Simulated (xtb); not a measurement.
# GaCOF3 (SMILES [O+]#[C-]->[Ga]([F])([F])[F]) at GFN0-xTB

What is the electronic atomisation energy of GaCOF3 at GFN0-xTB? 

Program for the calculation: xtb 6.7.1.

6 further runs of the same task are left out: 6 set aside as unsound or not needed.

## Step 1: Starting point

The species is GaCOF3 (6 atoms), meant as a singlet with charge 0. As SMILES, `[O+]#[C-]->[Ga]([F])([F])[F]`. The shape comes from GFN2-xTB, which is rough for such elements, and wasn't checked as a minimum.

Bond lengths: Ga1–C2 2.174 Å, C2–O3 1.107 Å, Ga1–F4 1.720 Å, Ga1–F5 1.714 Å, Ga1–F6 1.740 Å. Angles: Ga1–C2–O3 146.5°, C2–Ga1–F4 98.5°, C2–Ga1–F5 107.3°, C2–Ga1–F6 81.8°, F4–Ga1–F5 120.7°, F4–Ga1–F6 117.0°, F5–Ga1–F6 118.9°.

## Step 2: Energy and gradient at GFN0-xTB

struc.xyz

```xyz
6

Ga     0.01848     0.14256    -0.79144
C      0.02005     0.12833     1.38234
O     -0.06074    -0.48350     2.30195
F      1.71747     0.05518    -1.04661
F     -0.87227     1.51890    -1.29220
F     -0.82299    -1.36147    -0.55404
```

Command:

```sh
$ xtb struc.xyz --json --gfn0 --grad > out.txt
```

The log of the run:

```text
* xtb version 6.7.1
[...]
          :  # basis functions                  30          :
[...]
          :  # electrons                        34          :
[...]
 Zeroth order Hamiltonian       ...        0 min,  0.000 sec ( 14.476%)
[...]
         ::                     SUMMARY                     ::
         :::::::::::::::::::::::::::::::::::::::::::::::::::::
         :: total energy             -18.338887294386 Eh    ::
         :: gradient norm              0.035397223497 Eh/a0 ::
         :: HOMO-LUMO gap              4.896926848734 eV    ::
         ::.................................................::
         :: H0 energy                -18.262841885075 Eh    ::
         :: repulsion energy           0.087269800201 Eh    ::
         :: electrostat energy        -0.150349880941 Eh    ::
         :: -> Gsolv                   0.000000000000 Eh    ::
         ::    -> Gsasa                0.000000000000 Eh    ::
         ::    -> Gshift               0.000000000000 Eh    ::
         :: dispersion energy         -0.001397271867 Eh    ::
         :: short-range corr.         -0.011568056705 Eh    ::
         :: add. restraining           0.000000000000 Eh    ::
         :: total charge               0.000000000000 e     ::
         :::::::::::::::::::::::::::::::::::::::::::::::::::::
[...]
        17        2.0000           -0.4322121             -11.7611 (HOMO)
        18                         -0.2522534              -6.8642 (LUMO)
[...]
          | TOTAL ENERGY              -18.338887294386 Eh   |
          | GRADIENT NORM               0.035397223497 Eh/α |
          | HOMO-LUMO GAP               4.896926848734 eV   |
           -------------------------------------------------
[...]
```

Standard error:

```text
normal termination of xtb
```

Run time: 0.025 s. Hardware: 1 thread of Intel Xeon Platinum 8488C (Sapphire Rapids), shared host.

## Step 3: The C atom: a single-point energy at GFN0-xTB

start.xyz

```xyz
1
start
C      0.00000000     0.00000000     0.00000000
```

Run the same way, it converges to -1.87986 Eh (log not shown).

## Step 4: The F atom: the energy at GFN0-xTB

in.coord

```
$coord angs
     0.0000000     0.0000000     0.0000000  F
$end
```

Command:

```sh
$ xtb in.coord --gfn0 -u 1 > out.txt
```

The log of the run:

```text
* xtb version 6.7.1
[...]
          :  # basis functions                   4          :
[...]
          :  # electrons                         7          :
[...]
 Zeroth order Hamiltonian       ...        0 min,  0.000 sec ( 18.946%)
[...]
         ::                     SUMMARY                     ::
         :::::::::::::::::::::::::::::::::::::::::::::::::::::
         :: total energy              -3.780996724521 Eh    ::
         :: gradient norm              0.000000000000 Eh/a0 ::
         :: HOMO-LUMO gap              0.000000000000 eV    ::
         ::.................................................::
         :: H0 energy                 -3.780996724521 Eh    ::
         :: repulsion energy           0.000000000000 Eh    ::
         :: electrostat energy         0.000000000000 Eh    ::
         :: -> Gsolv                   0.000000000000 Eh    ::
         ::    -> Gsasa                0.000000000000 Eh    ::
         ::    -> Gshift               0.000000000000 Eh    ::
         :: dispersion energy          0.000000000000 Eh    ::
         :: short-range corr.          0.000000000000 Eh    ::
         :: add. restraining           0.000000000000 Eh    ::
         :: total charge               0.000000000000 e     ::
         :::::::::::::::::::::::::::::::::::::::::::::::::::::
[...]
         4        1.6667           -0.4445449             -12.0967 (HOMO)
      -------------------------------------------------------------
[...]
          | TOTAL ENERGY               -3.780996724521 Eh   |
          | GRADIENT NORM               0.000000000000 Eh/α |
          | HOMO-LUMO GAP     ************************ eV   |
           -------------------------------------------------
[...]
```

Standard error:

```text
normal termination of xtb
```

Wall time 0.025 s (1 thread of Intel Xeon Platinum 8488C (Sapphire Rapids), shared host).

## Step 5: The Ga atom: a single-point energy at GFN0-xTB

struc.xyz

```xyz
1
Ga
Ga     0.00000     0.00000     0.00000
```

Command:

```sh
$ xtb struc.xyz --gfn 0 --json -u 1 > run.log 2> xtb.err
```

The log of the run:

```text
* xtb version 6.7.1
[...]
          :  # basis functions                  10          :
[...]
          :  # electrons                         3          :
[...]
 Zeroth order Hamiltonian       ...        0 min,  0.000 sec ( 19.922%)
[...]
         ::                     SUMMARY                     ::
         :::::::::::::::::::::::::::::::::::::::::::::::::::::
         :: total energy              -0.997318533910 Eh    ::
         :: gradient norm              0.000000000000 Eh/a0 ::
         :: HOMO-LUMO gap              0.000000000000 eV    ::
         ::.................................................::
         :: H0 energy                 -0.997318533910 Eh    ::
         :: repulsion energy           0.000000000000 Eh    ::
         :: electrostat energy         0.000000000000 Eh    ::
         :: -> Gsolv                   0.000000000000 Eh    ::
         ::    -> Gsasa                0.000000000000 Eh    ::
         ::    -> Gshift               0.000000000000 Eh    ::
         :: dispersion energy          0.000000000000 Eh    ::
         :: short-range corr.          0.000000000000 Eh    ::
         :: add. restraining           0.000000000000 Eh    ::
         :: total charge               0.000000000000 e     ::
         :::::::::::::::::::::::::::::::::::::::::::::::::::::
[...]
         2        0.3333           -0.1704421              -4.6380 (HOMO)
         3        0.3333           -0.1704421              -4.6380 (LUMO)
[...]
          | TOTAL ENERGY               -0.997318533910 Eh   |
          | GRADIENT NORM               0.000000000000 Eh/α |
          | HOMO-LUMO GAP               0.000000000000 eV   |
           -------------------------------------------------
[...]
```

Standard error:

```text
normal termination of xtb
```

Run time: 0.025 s. Hardware: 1 thread of Intel Xeon Platinum 8488C (Sapphire Rapids), shared host.

## Step 6: The O atom: the energy at GFN0-xTB

input.xyz

```xyz
1

O      0.000000     0.000000     0.000000
```

Run the same way, it converges to -3.06034 Eh (log not shown).

## Step 7: Outcome

At GFN0-xTB:

```
                                quantity         value
                  molecule: total energy  -18.33889 Eh
                 molecule: dipole moment        5.97 D
                   molecule: HOMO energy     -11.76 eV
                   molecule: LUMO energy      -6.86 eV
                 molecule: HOMO–LUMO gap       4.90 eV
             molecule: dispersion energy  -3.67 kJ/mol
      molecule: largest force on an atom    1.227 eV/Å
molecule: mean polarisability (D4 model)    59.7 bohr³
                    C atom: total energy   -1.87986 Eh
                   C atom: dipole moment        0.00 D
     C atom: HOMO energy (partly filled)      -9.80 eV
                     C atom: LUMO energy      -9.80 eV
  C atom: mean polarisability (D4 model)    12.3 bohr³
                    F atom: total energy   -3.78100 Eh
                   F atom: dipole moment        0.00 D
     F atom: HOMO energy (partly filled)     -12.10 eV
  F atom: mean polarisability (D4 model)     3.6 bohr³
                   Ga atom: total energy   -0.99732 Eh
                  Ga atom: dipole moment        0.00 D
    Ga atom: HOMO energy (partly filled)      -4.64 eV
                    Ga atom: LUMO energy      -4.64 eV
 Ga atom: mean polarisability (D4 model)    56.3 bohr³
                    O atom: total energy   -3.06034 Eh
                   O atom: dipole moment        0.00 D
     O atom: HOMO energy (partly filled)     -11.84 eV
  O atom: mean polarisability (D4 model)     5.2 bohr³
           electronic atomisation energy     28.800 eV
```

What this shows: The method runs without spin polarisation, so open shells lack the exchange term that lowers high spin: such energies come out too high. The largest force (molecule) is 1.23 eV/Å: the shape isn't a stationary point for this species at this level. Taking the molecule apart into free atoms costs 28.80 eV (664 kcal/mol), before zero-point energy and without spin-orbit coupling. Tight-binding and semi-empirical models aren't fitted to free atoms, so this value can be far from the true one.
